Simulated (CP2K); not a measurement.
# C2H8AlNS (SMILES [NH3+][AlH-]1[CH2]C[S]1) at GFN1-xTB

Aim: the vertical electron affinity of C2H8AlNS at GFN1-xTB, from 2 runs. 

Program for the calculation: CP2K 2026.2.

4 further runs of the same task are left out: 4 set aside as unsound or not needed.

**1. The structure to begin with**

C2H8AlNS: 13 atoms, total charge 0, spin state singlet. As SMILES, `[NH3+][AlH-]1[CH2]C[S]1`. Geometry: a GFN2-xTB relaxation, a rough one for these elements and not checked as a minimum.

Bond lengths: N1–Al2 2.085 Å, Al2–C3 2.011 Å, C3–C4 1.546 Å, Al2–S5 2.222 Å, C4–S5 1.859 Å, N1–H6 1.020 Å, N1–H7 1.017 Å, N1–H8 1.020 Å, Al2–H9 1.537 Å, C3–H10 1.094 Å, C3–H11 1.099 Å, C4–H12 1.088 Å, C4–H13 1.090 Å. Some angles: N1–Al2–C3 111.7°, N1–Al2–S5 103.2°, C3–Al2–S5 82.1°, Al2–C3–C4 89.5°, C3–C4–S5 109.4°, Al2–S5–C4 75.9°, N1–Al2–H9 97.5°, C3–Al2–H9 132.8°, S5–Al2–H9 127.2°, Al2–N1–H6 111.2°.

**2. Energy and forces at GFN1-xTB**

The input, qs.inp:

```
&GLOBAL
  PROJECT_NAME qs
  RUN_TYPE ENERGY_FORCE
  PRINT_LEVEL MEDIUM
&END GLOBAL
&FORCE_EVAL
  METHOD Quickstep
  &DFT
    &QS
      METHOD XTB
      EPS_DEFAULT 1.0E-10
      &XTB
        GFN_TYPE TBLITE
        &TBLITE
          METHOD GFN1
        &END TBLITE
        CHECK_ATOMIC_CHARGES F
      &END XTB
    &END QS
    # no periodic images
    &POISSON
      PERIODIC NONE
      POISSON_SOLVER ANALYTIC
    &END POISSON
    # SCF settings
    &SCF
      SCF_GUESS ATOMIC
      EPS_SCF 1.0E-07
      MAX_SCF 150
      ADDED_MOS 4
      &DIAGONALIZATION
        ALGORITHM STANDARD
      &END DIAGONALIZATION
      &MIXING
        METHOD DIRECT_P_MIXING
        ALPHA 0.4
      &END MIXING
    &END SCF
    &PRINT
      &MOMENTS
        PERIODIC F
        REFERENCE COM
        MAX_MOMENT 1
      &END MOMENTS
      &MO ON
        ENERGIES T
        OCCUPATION_NUMBERS T
        NDIGITS 6
        &EACH
          QS_SCF 0
        &END EACH
        ADD_LAST NUMERIC
      &END MO
      &HIRSHFELD OFF
      &END HIRSHFELD
    &END PRINT
  &END DFT
  &SUBSYS
    # box in angstrom
    &CELL
      ABC 17.3 15.2 16
      PERIODIC NONE
    &END CELL
    &COORD
      UNIT bohr
      N     -4.0513649     0.3598039     0.7032994
      Al    -0.2549052     1.1615202     1.3870401
      C      1.9995570    -1.7073109     0.3242203
      C      3.1299156    -0.0110927    -1.7680656
      S      1.0521995     2.7791257    -2.2598857
      H     -4.2799651    -0.5559574    -0.9779333
      H     -4.9775764    -0.6238364     2.0703084
      H     -4.8892695     2.0877505     0.5341689
      H     -0.6092288     2.5643961     3.9055159
      H      3.5222416    -2.4781301     1.4921089
      H      1.0877264    -3.3488215    -0.5627793
      H      3.2842495    -0.9425954    -3.5954118
      H      4.9864203     0.7151480    -1.2526428
    &END COORD
    &TOPOLOGY
      &CENTER_COORDINATES
      &END CENTER_COORDINATES
    &END TOPOLOGY
  &END SUBSYS
  # extra output
  &PRINT
    &FORCES ON
    &END FORCES
  &END PRINT
&END FORCE_EVAL
```

Started as:

```
$ OMP_NUM_THREADS=1 cp2k.psmp -i qs.inp -o qs.out
```

Standard output:

```text
CP2K| version string:                                       CP2K version 2026.2
[...]
 GLOBAL| Method name                                                        CP2K
[...]
 GLOBAL| Run type                                                   ENERGY_FORCE
[...]
                             - Atoms:                                         13
[...]
                             - Spherical basis functions:                     46
[...]
 Number of electrons:                                                         30
[...]
  *** SCF run converged in    13 steps ***
[...]
  Fermi energy:                                                -0.21758790400331
[...]
 TB_DIPOLE| Moment [Debye]         -4.47512178      -1.25376359       0.74474802
 TB_DIPOLE| Derivative [a.u.]       0.00000000       0.00000000       0.00000000
[...]
 ENERGY| Total FORCE_EVAL ( QS ) energy [hartree]            -16.766233771166331
 FORCES| Atomic forces [hartree/bohr]
 FORCES|   Atom     x               y               z               |f|
 FORCES|      1 -6.17564354E-03 -1.40271868E-03 -2.52565747E-03   6.81800106E-03
 FORCES|      2  6.17908377E-03  1.68499404E-03 -1.42018508E-02   1.55792441E-02
 FORCES|      3 -1.70421996E-03  3.58634188E-03 -8.08800905E-04   4.05220590E-03
 FORCES|      4  9.87975626E-04  3.51322923E-03 -6.05247188E-03   7.06762275E-03
 FORCES|      5 -4.48562079E-03 -2.21660148E-03  1.06827338E-02   1.17963943E-02
 FORCES|      6 -9.22203443E-04  3.86542359E-03  7.84668535E-03   8.79559149E-03
 FORCES|      7  1.24905968E-03  3.58072566E-03 -6.14543556E-03   7.22136584E-03
 FORCES|      8  1.41175430E-03 -8.38447052E-03  6.18631973E-04   8.52496931E-03
 FORCES|      9 -9.71961111E-04  3.23281569E-03  7.43905818E-03   8.16917329E-03
 FORCES|     10  1.81222380E-03 -5.81004468E-04  2.04425897E-03   2.79297620E-03
 FORCES|     11 -2.10209971E-03 -7.50554738E-04  1.68746996E-04   2.23844392E-03
 FORCES|     12  1.89943385E-03 -3.54113725E-03 -6.29106333E-06   4.01840037E-03
 FORCES|     13  2.82221754E-03 -2.58704296E-03  9.40392342E-04   3.94233952E-03
[...]
```

Run time: 0.49 s. Hardware: 1 thread of Arm Neoverse N1, shared host; peak memory 0.14 GiB.

**3. The doublet anion, same level**

The input, run.inp:

```
&FORCE_EVAL
  METHOD QS
  &DFT
    CHARGE -1
    MULTIPLICITY 2
    UNRESTRICTED_KOHN_SHAM T
    ! Quickstep
    &QS
      METHOD XTB
      EPS_DEFAULT 1.0E-10
      &XTB
        GFN_TYPE TBLITE
        &TBLITE
          METHOD GFN1
        &END TBLITE
        CHECK_ATOMIC_CHARGES F
      &END XTB
    &END QS
    &POISSON
      PERIODIC NONE
      POISSON_SOLVER ANALYTIC
    &END POISSON
    ! self-consistent field
    &SCF
      SCF_GUESS ATOMIC
      EPS_SCF 1.0E-07
      MAX_SCF 150
      ADDED_MOS 4
      &DIAGONALIZATION
        ALGORITHM STANDARD
      &END DIAGONALIZATION
      &MIXING
        METHOD DIRECT_P_MIXING
        ALPHA 0.4
      &END MIXING
      &SMEAR ON
        METHOD FERMI_DIRAC
        ELECTRONIC_TEMPERATURE [K] 300
      &END SMEAR
    &END SCF
    &PRINT
      &MOMENTS
        PERIODIC F
        REFERENCE COM
        MAX_MOMENT 1
      &END MOMENTS
      &MO ON
        ENERGIES T
        OCCUPATION_NUMBERS T
        NDIGITS 6
        &EACH
          QS_SCF 0
        &END EACH
        ADD_LAST NUMERIC
      &END MO
      &HIRSHFELD OFF
      &END HIRSHFELD
    &END PRINT
  &END DFT
  &SUBSYS
    &CELL
      ABC 17.3 15.2 16
      PERIODIC NONE
    &END CELL
    &COORD
      UNIT bohr
      N     -4.0513649     0.3598039     0.7032994
      Al    -0.2549052     1.1615202     1.3870401
      C      1.9995570    -1.7073109     0.3242203
      C      3.1299156    -0.0110927    -1.7680656
      S      1.0521995     2.7791257    -2.2598857
      H     -4.2799651    -0.5559574    -0.9779333
      H     -4.9775764    -0.6238364     2.0703084
      H     -4.8892695     2.0877505     0.5341689
      H     -0.6092288     2.5643961     3.9055159
      H      3.5222416    -2.4781301     1.4921089
      H      1.0877264    -3.3488215    -0.5627793
      H      3.2842495    -0.9425954    -3.5954118
      H      4.9864203     0.7151480    -1.2526428
    &END COORD
    &TOPOLOGY
      &CENTER_COORDINATES
      &END CENTER_COORDINATES
    &END TOPOLOGY
  &END SUBSYS
  &PRINT
    &FORCES ON
    &END FORCES
  &END PRINT
&END FORCE_EVAL

&GLOBAL
  PROJECT_NAME run
  RUN_TYPE ENERGY_FORCE
  PRINT_LEVEL MEDIUM
&END GLOBAL
```

Started as:

```
$ OMP_NUM_THREADS=1 cp2k.psmp -i run.inp > run.out 2>&1
```

Standard output:

```text
CP2K| version string:                                       CP2K version 2026.2
[...]
 GLOBAL| Method name                                                        CP2K
[...]
 GLOBAL| Run type                                                   ENERGY_FORCE
[...]
                             - Atoms:                                         13
[...]
                             - Spherical basis functions:                     46
[...]
 Number of electrons:                                                         16
[...]
  *** SCF run converged in    22 steps ***
[...]
  Fermi energy:                                                 0.01420586645635
[...]
 TB_DIPOLE| Moment [Debye]         -1.32972712       0.00261451      -1.25140321
 TB_DIPOLE| Derivative [a.u.]       0.00000000       0.00000000       0.00000000
[...]
 ENERGY| Total FORCE_EVAL ( QS ) energy [hartree]            -16.852277064533514
 FORCES| Atomic forces [hartree/bohr]
 FORCES|   Atom     x               y               z               |f|
 FORCES|      1 -2.80088838E-02  3.58946494E-03 -7.89932118E-03   2.93220242E-02
 FORCES|      2 -4.50977763E-03 -5.46746128E-03 -1.45866882E-02   1.62173580E-02
 FORCES|      3  2.75599118E-02 -2.25218742E-02 -1.54251442E-02   3.87907029E-02
 FORCES|      4  3.77556110E-03 -1.45454346E-02  5.03466959E-03   1.58484203E-02
 FORCES|      5 -3.64151676E-03  2.70301522E-02 -1.66632679E-02   3.19617626E-02
 FORCES|      6 -1.64327941E-03  4.74321299E-03  1.40499509E-02   1.49197706E-02
 FORCES|      7  1.19573092E-03  1.95021590E-03 -9.15382512E-03   9.43533936E-03
 FORCES|      8  7.52734468E-04 -1.41594431E-02  2.10746661E-04   1.41810033E-02
 FORCES|      9 -4.51487879E-03  2.92055259E-02  4.42588093E-02   5.32183153E-02
 FORCES|     10  4.61528387E-03 -2.14733126E-03  2.93803948E-03   5.87741037E-03
 FORCES|     11 -2.51769374E-03 -2.39703290E-03 -1.07608964E-03   3.63902699E-03
 FORCES|     12  2.46684876E-03 -3.42691561E-03 -2.30373422E-03   4.81001921E-03
 FORCES|     13  4.46995921E-03 -1.85307897E-03  6.15854552E-04   4.87788005E-03
[...]
```

Run time: 0.54 s. Hardware: 1 thread of Arm Neoverse N1, shared host; peak memory 0.14 GiB.

**4. Results**

Level: GFN1-xTB.

```
                                                   quantity         value
                             singlet C2H8AlNS: total energy  -16.76623 Eh
singlet C2H8AlNS: dipole moment (from atomic charges alone)        4.71 D
                              singlet C2H8AlNS: HOMO energy      -9.89 eV
                              singlet C2H8AlNS: LUMO energy      -5.02 eV
                            singlet C2H8AlNS: HOMO–LUMO gap       4.87 eV
                 singlet C2H8AlNS: largest force on an atom    0.801 eV/Å
                                doublet anion: total energy  -16.85228 Eh
          doublet anion: HOMO energy (highest over α and β)       0.27 eV
           doublet anion: LUMO energy (lowest over α and β)       0.50 eV
                    doublet anion: largest force on an atom    2.737 eV/Å
          vertical electron affinity (to the doublet anion)      2.341 eV
```

What this shows: The largest force (singlet C2H8AlNS) is 0.80 eV/Å: the shape isn't a stationary point for this species at this level. A minimal valence basis can't be trusted even for the sign of an electron affinity. xTB total energies overstate such differences by several eV unless an empirical shift is taken off; none is applied here. The dipole (singlet C2H8AlNS) comes from point charges on the atoms alone, without atomic dipoles, so it is partial. The HOMO (doublet anion) lies at positive energy, 0.27 eV: the electron is unbound at this level or held by a compact basis; values depend on the basis.
